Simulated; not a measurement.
Working through a ladder of methods at one geometry of GeH3O, SMILES [OH][GeH2]

Computed with an electronic-structure code, Python API.

The cells in order, each with its output:

```python
from pathlib import Path

import dft as az
import numpy as np
```

```python
GEOMETRY = """
O     0.47990   -1.15950    0.40550
Ge   -0.49830    0.36500    0.01240
H     0.99830   -0.84740    1.12180
H    -1.41430    0.08480   -1.14300
H     0.48430    1.48340   -0.43810
"""
```

```python
molecule = az.Crystal.molecule()
for line in GEOMETRY.strip().splitlines():
    symbol, *xyz = line.split()
    molecule = molecule.atom(symbol, [float(v) for v in xyz])
```

```python
calc = molecule.calculation().basis(gaussian="def2-SVP").spin("collinear", total=1)
```

```python
print("functional    E (Ha)        dipole (D)   HOMO (eV)  LUMO (eV)")
for name in ["lc_wpbe", "r2scan0", "revpbe", "r2scan", "pbe0"]:
    data = calc.functional(name).forces().orbitals().run(threads=1, runs_dir="runs").report
    lines = Path(data["orbitals_path"]).read_text().splitlines()
    field_of = lambda key: [line.split("=")[1].strip() for line in lines if line.startswith(key)]
    orbitals = [(27.211386 * float(e), s, float(n)) for e, s, n in zip(field_of("Ene="), field_of("Spin="), field_of("Occup="))]
    homo = max(e for e, _, n in orbitals if n > 0.5)
    lumo = min(e for e, _, n in orbitals if n < 0.5)
    dipole = 4.803205 * np.linalg.norm(data["charge_distribution"]["dipole_moment_e_ang"])
    print(f"{name:10s} {data['free_energy_ev'] / 27.211386246:14.6f} {dipole:9.3f} {homo:11.3f} {lumo:10.3f}")
```

    functional    E (Ha)        dipole (D)   HOMO (eV)  LUMO (eV)
    lc_wpbe      -2153.352528     1.649      -8.881     -0.429
    r2scan0      -2153.593956     1.631      -6.536     -2.552
    revpbe       -2153.487022     1.318      -4.949     -3.581
    r2scan       -2153.626519     1.463      -5.400     -3.352
    pbe0         -2153.324457     1.536      -6.228     -2.804

Caveats:
- The settings weren't tested for convergence.
- The geometry is a force-field or estimated start, not a minimum of this method, and the basis set is short of its limit. A lower total doesn't mark the better method: functionals have no common bound, and MP2 and coupled cluster aren't variational.
- The species is open-shell (spin multiplicity 2).
- Levels such as HOMO and LUMO are orbital energies: with these approximate functionals they aren't the ionisation energy and electron affinity, and their gap isn't the fundamental gap.
- Run time: 14 s on 1 thread of Intel(R) Xeon(R) Processor @ 2.30GHz (shared host), peak memory 0.28 GiB.
